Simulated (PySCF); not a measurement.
# CH8GeO2Si: core binding energies at several levels of theory, part 2 of 3

PySCF 2.14.0. Atoms count from 0. The steps go on from the part before.

## (6) Core holes by ΔSCF: PBE, X2C

What the job is given:

```
{"job": {"kind": "xps", "xc": "PBE"}, "charge": 0, "multiplicity": 1}
C     -2.790773     0.728524    -0.008393
O     -1.475271     0.294566    -0.195403
Si    -0.946739    -0.814112    -1.318760
O      0.665371    -0.968689    -1.046795
Ge     1.711685    -0.132764     0.138452
H     -3.174508     1.280443    -0.886290
H     -2.822295     1.408454     0.856566
H     -3.481924    -0.110289     0.196374
H     -1.204264    -0.313140    -2.702343
H     -1.645233    -2.119515    -1.120554
H      1.661968     1.381776    -0.124685
H      1.232226    -0.468459     1.560450
H      3.118226    -0.694617    -0.118871
```

Method: delta-SCF UKS PBE, pcX-2 on the ionised atom, pcseg-1 elsewhere, spin-free X2C.

Standard output:

```text
ground state, core basis on atom 0 (C), 158 functions
  cycle   1  E = -2576.67203872  |g| = 1.01e+00
  cycle   2  E = -2575.59376587  |g| = 2.46e+00
  cycle   3  E = -2576.86223806  |g| = 1.93e-01
  cycle   4  E = -2576.86486843  |g| = 1.80e-01
  cycle   5  E = -2576.87113275  |g| = 4.44e-02
  cycle   6  E = -2576.87152326  |g| = 1.22e-02
  cycle   7  E = -2576.87155938  |g| = 2.01e-03
  cycle   8  E = -2576.87155630  |g| = 5.33e-04
  cycle   9  E = -2576.87155756  |g| = 7.80e-05
  E(ground) = -2576.87614882 Eh
hole in C 1s of atom 0
  cycle   1  E = -2565.61385048  |g| = 1.51e+00
  cycle   2  E = -2562.49738785  |g| = 2.70e+00
  cycle   3  E = -2565.63277699  |g| = 1.12e+00
  cycle   4  E = -2566.06016406  |g| = 5.02e-01
  cycle   5  E = -2566.14990252  |g| = 1.34e-01
  cycle   6  E = -2566.15672620  |g| = 2.62e-02
  cycle   7  E = -2566.15711785  |g| = 4.42e-03
  cycle   8  E = -2566.15713099  |g| = 2.23e-03
  cycle   9  E = -2566.15713309  |g| = 1.31e-03
  cycle  10  E = -2566.15713215  |g| = 1.93e-04
  E(ion) = -2566.16177924 Eh   <S^2> = 0.7617   hole on atom = 1.000   binding energy = 291.553 eV
ground state, core basis on atom 1 (O), 158 functions
  cycle   1  E = -2576.90144104  |g| = 1.15e-01
  cycle   2  E = -2576.90070669  |g| = 7.44e-02
  cycle   3  E = -2576.90038305  |g| = 8.68e-02
  cycle   4  E = -2576.90166081  |g| = 6.40e-03
  cycle   5  E = -2576.90166532  |g| = 2.76e-03
  cycle   6  E = -2576.90166772  |g| = 3.88e-04
  E(ground) = -2576.90625324 Eh
hole in O 1s of atom 1
  cycle   1  E = -2556.33725373  |g| = 2.26e+00
  cycle   2  E = -2554.70062474  |g| = 2.73e+00
  cycle   3  E = -2556.85482535  |g| = 8.53e-01
  cycle   4  E = -2556.96148693  |g| = 7.14e-01
  cycle   5  E = -2557.14502602  |g| = 2.10e-01
  cycle   6  E = -2557.16184587  |g| = 6.33e-02
  cycle   7  E = -2557.16351776  |g| = 9.42e-03
  cycle   8  E = -2557.16355578  |g| = 1.64e-03
  cycle   9  E = -2557.16355590  |g| = 5.39e-04
  cycle  10  E = -2557.16355647  |g| = 1.78e-04
  E(ion) = -2557.16815266 Eh   <S^2> = 0.7565   hole on atom = 1.000   binding energy = 537.101 eV
ground state, core basis on atom 2 (Si), 169 functions
  cycle   1  E = -2576.95100106  |g| = 2.76e-01
  cycle   2  E = -2576.94953734  |g| = 1.20e-01
  cycle   3  E = -2576.94726857  |g| = 1.59e-01
  cycle   4  E = -2576.95184046  |g| = 2.73e-02
  cycle   5  E = -2576.95196658  |g| = 6.72e-03
  cycle   6  E = -2576.95197384  |g| = 1.74e-03
  cycle   7  E = -2576.95197462  |g| = 2.62e-04
  E(ground) = -2576.95635204 Eh
hole in Si 1s of atom 2
  cycle   1  E = -2508.10239624  |g| = 4.42e+00
  cycle   2  E = -2507.34060847  |g| = 2.64e+00
  cycle   3  E = -2508.41175170  |g| = 1.14e+00
  cycle   4  E = -2509.06451767  |g| = 5.34e-01
  cycle   5  E = -2509.12527956  |g| = 3.49e-01
  cycle   6  E = -2509.17601249  |g| = 7.30e-02
  cycle   7  E = -2509.17718218  |g| = 5.09e-02
  cycle   8  E = -2509.17815623  |g| = 9.96e-03
  cycle   9  E = -2509.17819503  |g| = 2.78e-03
  cycle  10  E = -2509.17819969  |g| = 5.31e-04
  cycle  11  E = -2509.17819982  |g| = 1.06e-04
  E(ion) = -2509.18255333 Eh   <S^2> = 0.7513   hole on atom = 1.000   binding energy = 1844.219 eV
hole in Si 2p of atom 2
  cycle   1  E = -2572.69306939  |g| = 1.24e+00
  cycle   2  E = -2572.33040214  |g| = 1.37e+00
  cycle   3  E = -2572.92006547  |g| = 4.66e-01
  cycle   4  E = -2572.99753243  |g| = 2.22e-01
  cycle   5  E = -2573.01490314  |g| = 6.10e-02
  cycle   6  E = -2573.01669641  |g| = 1.87e-02
  cycle   7  E = -2573.01683523  |g| = 7.07e-03
  cycle   8  E = -2573.01685016  |g| = 2.03e-03
  cycle   9  E = -2573.01685176  |g| = 4.26e-04
  E(ion) = -2573.02121559 Eh   <S^2> = 0.7515   hole on atom = 1.002   binding energy = 107.081 eV
  2p3/2 = 106.827 eV   2p1/2 = 107.453 eV
ground state, core basis on atom 3 (O), 158 functions
  cycle   1  E = -2576.90325199  |g| = 1.21e-01
  cycle   2  E = -2576.90123277  |g| = 1.17e-01
  cycle   3  E = -2576.90214621  |g| = 9.62e-02
  cycle   4  E = -2576.90377937  |g| = 8.44e-03
  cycle   5  E = -2576.90380303  |g| = 7.68e-04
  cycle   6  E = -2576.90380360  |g| = 1.50e-04
  E(ground) = -2576.90811627 Eh
hole in O 1s of atom 3
  cycle   1  E = -2556.34967421  |g| = 2.26e+00
  cycle   2  E = -2555.52334211  |g| = 2.49e+00
  cycle   3  E = -2557.12120898  |g| = 4.54e-01
  cycle   4  E = -2557.15512239  |g| = 3.04e-01
  cycle   5  E = -2557.18781381  |g| = 1.11e-01
  cycle   6  E = -2557.19244040  |g| = 1.68e-02
  cycle   7  E = -2557.19257773  |g| = 5.75e-03
  cycle   8  E = -2557.19259322  |g| = 1.02e-03
  cycle   9  E = -2557.19259290  |g| = 2.19e-04
  E(ion) = -2557.19672341 Eh   <S^2> = 0.7568   hole on atom = 1.000   binding energy = 536.374 eV
```

Wall time 42 s (1 thread of Arm Neoverse N1, shared host); peak memory 0.57 GiB.

Binding energies by hole, beside the orbital energy of the ground state; the difference holds orbital relaxation and, for a density functional, its self-interaction error:

```csv
hole,stands for,environment,ΔSCF (eV; 2p as the shell's mean),−ε (eV),⟨S²⟩
C1s on C0,C0,methyl carbon bonded to O,291.55,270.5,0.762
O1s on O1,O1,"oxygen bonded to C, Si",537.10,510.6,0.756
Si1s on Si2,Si2,"silicon bonded to 2 O, 2 H",1844.22,1784.2,0.751
Si2p on Si2,Si2,"silicon bonded to 2 O, 2 H",107.04,94.6,0.752
O1s on O3,O3,"oxygen bonded to Ge, Si",536.37,510.3,0.757
```

With the spin-orbit splitting: Si2 2p3/2 106.83, 2p1/2 107.45 eV. The table gives each 2p level as the mean over the whole 2p shell (two parts 2p3/2, one part 2p1/2), which differs a little from the single hole in the log.

## (7) Core holes by ΔSCF: HF, X2C

Same as in step 6 but for these lines:

```diff
@@ -1,2 +1,2 @@
-{"job": {"kind": "xps", "xc": "PBE"}, "charge": 0, "multiplicity": 1}
+{"job": {"kind": "xps", "xc": "HF"}, "charge": 0, "multiplicity": 1}
 C     -2.790773     0.728524    -0.008393
```

Method: delta-SCF UKS HF, pcX-2 on the ionised atom, pcseg-1 elsewhere, spin-free X2C.

Standard output:

```text
ground state, core basis on atom 0 (C), 158 functions
  cycle   1  E = -2574.08507676  |g| = 6.93e-01
  cycle   2  E = -2574.16331412  |g| = 4.35e-01
  cycle   3  E = -2574.19900603  |g| = 6.55e-02
  cycle   4  E = -2574.20023443  |g| = 1.51e-02
  cycle   5  E = -2574.20029124  |g| = 4.53e-03
  cycle   6  E = -2574.20029584  |g| = 1.03e-03
  cycle   7  E = -2574.20029618  |g| = 2.58e-04
  E(ground) = -2574.20029618 Eh
hole in C 1s of atom 0
  cycle   1  E = -2562.90874505  |g| = 1.48e+00
  cycle   2  E = -2563.26615405  |g| = 7.47e-01
  cycle   3  E = -2563.44139638  |g| = 1.19e-01
  cycle   4  E = -2563.44687032  |g| = 3.75e-02
  cycle   5  E = -2563.44767159  |g| = 1.82e-02
  cycle   6  E = -2563.44824155  |g| = 1.08e-02
  cycle   7  E = -2563.44857450  |g| = 3.64e-03
  cycle   8  E = -2563.44860849  |g| = 1.41e-03
  cycle   9  E = -2563.44861116  |g| = 7.64e-04
  cycle  10  E = -2563.44861195  |g| = 3.52e-04
  E(ion) = -2563.44861195 Eh   <S^2> = 0.7933   hole on atom = 1.000   binding energy = 292.568 eV
ground state, core basis on atom 1 (O), 158 functions
  cycle   1  E = -2574.23533387  |g| = 3.86e-02
  cycle   2  E = -2574.23547128  |g| = 8.75e-03
  cycle   3  E = -2574.23548206  |g| = 5.12e-03
  cycle   4  E = -2574.23548626  |g| = 5.51e-04
  cycle   5  E = -2574.23548640  |g| = 2.15e-04
  E(ground) = -2574.23548640 Eh
hole in O 1s of atom 1
  cycle   1  E = -2553.66979856  |g| = 2.21e+00
  cycle   2  E = -2554.19423780  |g| = 1.17e+00
  cycle   3  E = -2554.48475378  |g| = 1.06e-01
  cycle   4  E = -2554.48791533  |g| = 2.45e-02
  cycle   5  E = -2554.48824754  |g| = 1.45e-02
  cycle   6  E = -2554.48841252  |g| = 5.76e-03
  cycle   7  E = -2554.48844826  |g| = 1.73e-03
  cycle   8  E = -2554.48845168  |g| = 5.39e-04
  cycle   9  E = -2554.48845204  |g| = 1.89e-04
  E(ion) = -2554.48845204 Eh   <S^2> = 0.7683   hole on atom = 1.000   binding energy = 537.344 eV
ground state, core basis on atom 2 (Si), 169 functions
  cycle   1  E = -2574.28380625  |g| = 8.71e-02
  cycle   2  E = -2574.28433868  |g| = 2.92e-02
  cycle   3  E = -2574.28446046  |g| = 1.16e-02
  cycle   4  E = -2574.28448559  |g| = 1.12e-03
  cycle   5  E = -2574.28448604  |g| = 3.95e-04
  E(ground) = -2574.28448604 Eh
hole in Si 1s of atom 2
  cycle   1  E = -2505.31178952  |g| = 4.32e+00
  cycle   2  E = -2506.24413326  |g| = 9.96e-01
  cycle   3  E = -2506.33895682  |g| = 1.22e-01
  cycle   4  E = -2506.34292127  |g| = 5.32e-02
  cycle   5  E = -2506.34399817  |g| = 8.40e-03
  cycle   6  E = -2506.34405004  |g| = 3.35e-03
  cycle   7  E = -2506.34406524  |g| = 1.57e-03
  cycle   8  E = -2506.34406947  |g| = 8.52e-04
  cycle   9  E = -2506.34407063  |g| = 3.80e-04
  E(ion) = -2506.34407063 Eh   <S^2> = 0.7538   hole on atom = 1.000   binding energy = 1848.753 eV
hole in Si 2p of atom 2
  cycle   1  E = -2570.03083381  |g| = 1.21e+00
  cycle   2  E = -2570.30737141  |g| = 4.01e-01
  cycle   3  E = -2570.33735554  |g| = 5.50e-02
  cycle   4  E = -2570.33841168  |g| = 2.60e-02
  cycle   5  E = -2570.33874524  |g| = 7.32e-03
  cycle   6  E = -2570.33881085  |g| = 3.64e-03
  cycle   7  E = -2570.33883673  |g| = 1.60e-03
  cycle   8  E = -2570.33884177  |g| = 7.51e-04
  cycle   9  E = -2570.33884261  |g| = 2.85e-04
  E(ion) = -2570.33884261 Eh   <S^2> = 0.7589   hole on atom = 1.002   binding energy = 107.366 eV
  2p3/2 = 107.184 eV   2p1/2 = 107.780 eV
ground state, core basis on atom 3 (O), 158 functions
  cycle   1  E = -2574.23781308  |g| = 4.10e-02
  cycle   2  E = -2574.23799584  |g| = 1.28e-02
  cycle   3  E = -2574.23801906  |g| = 6.87e-03
  cycle   4  E = -2574.23802700  |g| = 6.46e-04
  cycle   5  E = -2574.23802724  |g| = 2.22e-04
  E(ground) = -2574.23802724 Eh
hole in O 1s of atom 3
  cycle   1  E = -2553.68582342  |g| = 2.21e+00
  cycle   2  E = -2554.21251599  |g| = 1.19e+00
  cycle   3  E = -2554.51662279  |g| = 9.98e-02
  cycle   4  E = -2554.51941813  |g| = 2.07e-02
  cycle   5  E = -2554.51974815  |g| = 1.20e-02
  cycle   6  E = -2554.51986458  |g| = 5.00e-03
  cycle   7  E = -2554.51988926  |g| = 1.06e-03
  cycle   8  E = -2554.51989049  |g| = 2.89e-04
  E(ion) = -2554.51989049 Eh   <S^2> = 0.7689   hole on atom = 1.000   binding energy = 536.558 eV
```

Run time: 60 s. Hardware: 1 thread of Arm Neoverse N1, shared host; peak memory 0.63 GiB.

Binding energies by hole, beside the orbital energy of the ground state; the difference holds orbital relaxation and, for a density functional, its self-interaction error:

```csv
hole,stands for,environment,ΔSCF (eV; 2p as the shell's mean),−ε (eV),⟨S²⟩
C1s on C0,C0,methyl carbon bonded to O,292.57,307.3,0.793
O1s on O1,O1,"oxygen bonded to C, Si",537.34,559.6,0.768
Si1s on Si2,Si2,"silicon bonded to 2 O, 2 H",1848.75,1876.8,0.754
Si2p on Si2,Si2,"silicon bonded to 2 O, 2 H",107.38,115.8,0.759
O1s on O3,O3,"oxygen bonded to Ge, Si",536.56,559.3,0.769
```

With the spin-orbit splitting: Si2 2p3/2 107.18, 2p1/2 107.78 eV. The table gives each 2p level as the mean over the whole 2p shell (two parts 2p3/2, one part 2p1/2), which differs a little from the single hole in the log.

## (8) Core holes by ΔSCF: SCAN, X2C

Same as in step 7 but for these lines:

```diff
@@ -1,2 +1,2 @@
-{"job": {"kind": "xps", "xc": "HF"}, "charge": 0, "multiplicity": 1}
+{"job": {"kind": "xps", "basis": "pcX-1"}, "charge": 0, "multiplicity": 1}
 C     -2.790773     0.728524    -0.008393
```

With the program's defaults for keys left out, this is: delta-SCF UKS SCAN, pcX-1 on the ionised atom, pcseg-1 elsewhere, spin-free X2C.

Standard output:

```text
ground state, core basis on atom 0 (C), 137 functions
  cycle   1  E = -2577.25851912  |g| = 9.17e-01
  cycle   2  E = -2576.68598774  |g| = 1.90e+00
  cycle   3  E = -2577.41494540  |g| = 1.60e-01
  cycle   4  E = -2577.41802174  |g| = 1.19e-01
  cycle   5  E = -2577.42075737  |g| = 2.50e-02
  cycle   6  E = -2577.42088278  |g| = 6.71e-03
  cycle   7  E = -2577.42089317  |g| = 1.28e-03
  cycle   8  E = -2577.42089681  |g| = 3.59e-04
  E(ground) = -2577.59353533 Eh
hole in C 1s of atom 0
  cycle   1  E = -2566.12656107  |g| = 1.49e+00
  cycle   2  E = -2563.50442442  |g| = 2.42e+00
  cycle   3  E = -2566.20460510  |g| = 1.05e+00
  cycle   4  E = -2566.60215062  |g| = 4.12e-01
  cycle   5  E = -2566.66513745  |g| = 1.23e-01
  cycle   6  E = -2566.67070854  |g| = 2.21e-02
  cycle   7  E = -2566.67097828  |g| = 6.77e-03
  cycle   8  E = -2566.67100364  |g| = 5.48e-03
  cycle   9  E = -2566.67101427  |g| = 1.70e-03
  cycle  10  E = -2566.67101977  |g| = 5.37e-04
  cycle  11  E = -2566.67101742  |g| = 1.48e-04
  E(ion) = -2566.84286722 Eh   <S^2> = 0.7711   hole on atom = 1.000   binding energy = 292.541 eV
ground state, core basis on atom 1 (O), 137 functions
  cycle   1  E = -2577.42340320  |g| = 4.16e-02
  cycle   2  E = -2577.42312856  |g| = 4.95e-02
  cycle   3  E = -2577.42374937  |g| = 8.19e-03
  cycle   4  E = -2577.42375106  |g| = 7.29e-03
  cycle   5  E = -2577.42376257  |g| = 7.35e-04
  cycle   6  E = -2577.42376023  |g| = 2.54e-04
  E(ground) = -2577.59386481 Eh
hole in O 1s of atom 1
  cycle   1  E = -2556.83128061  |g| = 2.22e+00
  cycle   2  E = -2556.34886012  |g| = 2.19e+00
  cycle   3  E = -2557.57673330  |g| = 4.62e-01
  cycle   4  E = -2557.59314532  |g| = 3.64e-01
  cycle   5  E = -2557.64339121  |g| = 7.13e-02
  cycle   6  E = -2557.64532576  |g| = 1.04e-02
  cycle   7  E = -2557.64536592  |g| = 4.74e-03
  cycle   8  E = -2557.64537814  |g| = 9.59e-04
  cycle   9  E = -2557.64537773  |g| = 3.12e-04
  E(ion) = -2557.81686949 Eh   <S^2> = 0.7611   hole on atom = 1.000   binding energy = 538.159 eV
ground state, core basis on atom 2 (Si), 149 functions
  cycle   1  E = -2577.52261117  |g| = 1.85e-01
  cycle   2  E = -2577.52246912  |g| = 5.54e-02
  cycle   3  E = -2577.52196611  |g| = 6.91e-02
  cycle   4  E = -2577.52282887  |g| = 1.45e-02
  cycle   5  E = -2577.52286166  |g| = 2.76e-03
  cycle   6  E = -2577.52286474  |g| = 5.03e-04
  cycle   7  E = -2577.52286414  |g| = 6.61e-05
  E(ground) = -2577.65372462 Eh
hole in Si 1s of atom 2
  cycle   1  E = -2508.56467497  |g| = 4.35e+00
  cycle   2  E = -2508.68971981  |g| = 2.12e+00
  cycle   3  E = -2509.25462021  |g| = 8.46e-01
  cycle   4  E = -2509.54104607  |g| = 4.16e-01
  cycle   5  E = -2509.59817888  |g| = 1.39e-01
  cycle   6  E = -2509.60715660  |g| = 2.13e-02
  cycle   7  E = -2509.60725722  |g| = 1.36e-02
  cycle   8  E = -2509.60733383  |g| = 6.27e-03
  cycle   9  E = -2509.60734695  |g| = 2.06e-03
  cycle  10  E = -2509.60734895  |g| = 2.19e-04
  E(ion) = -2509.74651777 Eh   <S^2> = 0.7520   hole on atom = 1.000   binding energy = 1847.849 eV
hole in Si 2p of atom 2
  cycle   1  E = -2573.22790613  |g| = 1.23e+00
  cycle   2  E = -2573.14669602  |g| = 1.07e+00
  cycle   3  E = -2573.48588703  |g| = 3.57e-01
  cycle   4  E = -2573.53307546  |g| = 1.50e-01
  cycle   5  E = -2573.54106246  |g| = 3.92e-02
  cycle   6  E = -2573.54176086  |g| = 1.31e-02
  cycle   7  E = -2573.54181660  |g| = 7.51e-03
  cycle   8  E = -2573.54183594  |g| = 2.63e-03
  cycle   9  E = -2573.54183972  |g| = 2.38e-04
  E(ion) = -2573.68359115 Eh   <S^2> = 0.7516   hole on atom = 1.003   binding energy = 108.033 eV
  2p3/2 = 107.873 eV   2p1/2 = 108.499 eV
ground state, core basis on atom 3 (O), 137 functions
  cycle   1  E = -2577.42595280  |g| = 3.72e-02
  cycle   2  E = -2577.42583769  |g| = 4.06e-02
  cycle   3  E = -2577.42615323  |g| = 1.87e-02
  cycle   4  E = -2577.42621167  |g| = 4.11e-03
  cycle   5  E = -2577.42621307  |g| = 8.28e-04
  cycle   6  E = -2577.42621537  |g| = 3.66e-04
  E(ground) = -2577.59632982 Eh
hole in O 1s of atom 3
  cycle   1  E = -2556.83911067  |g| = 2.23e+00
  cycle   2  E = -2556.34770846  |g| = 2.20e+00
  cycle   3  E = -2557.61520437  |g| = 4.16e-01
  cycle   4  E = -2557.65677003  |g| = 1.85e-01
  cycle   5  E = -2557.66834141  |g| = 7.94e-02
  cycle   6  E = -2557.67069110  |g| = 1.31e-02
  cycle   7  E = -2557.67076871  |g| = 5.52e-03
  cycle   8  E = -2557.67078326  |g| = 1.12e-03
  cycle   9  E = -2557.67077995  |g| = 4.29e-04
  E(ion) = -2557.84245289 Eh   <S^2> = 0.7621   hole on atom = 1.000   binding energy = 537.530 eV
```

It took 51 s on 1 thread of Arm Neoverse N1, shared host; peak memory 0.53 GiB.

Binding energies by hole, beside the orbital energy of the ground state; the difference holds orbital relaxation and, for a density functional, its self-interaction error:

```csv
hole,stands for,environment,ΔSCF (eV; 2p as the shell's mean),−ε (eV),⟨S²⟩
C1s on C0,C0,methyl carbon bonded to O,292.54,275.0,0.771
O1s on O1,O1,"oxygen bonded to C, Si",538.16,516.3,0.761
Si1s on Si2,Si2,"silicon bonded to 2 O, 2 H",1847.85,1794.3,0.752
Si2p on Si2,Si2,"silicon bonded to 2 O, 2 H",108.08,97.0,0.752
O1s on O3,O3,"oxygen bonded to Ge, Si",537.53,516.1,0.762
```

With the spin-orbit splitting: Si2 2p3/2 107.87, 2p1/2 108.50 eV. The table gives each 2p level as the mean over the whole 2p shell (two parts 2p3/2, one part 2p1/2), which differs a little from the single hole in the log.

(Continued in part 3 of 3.)
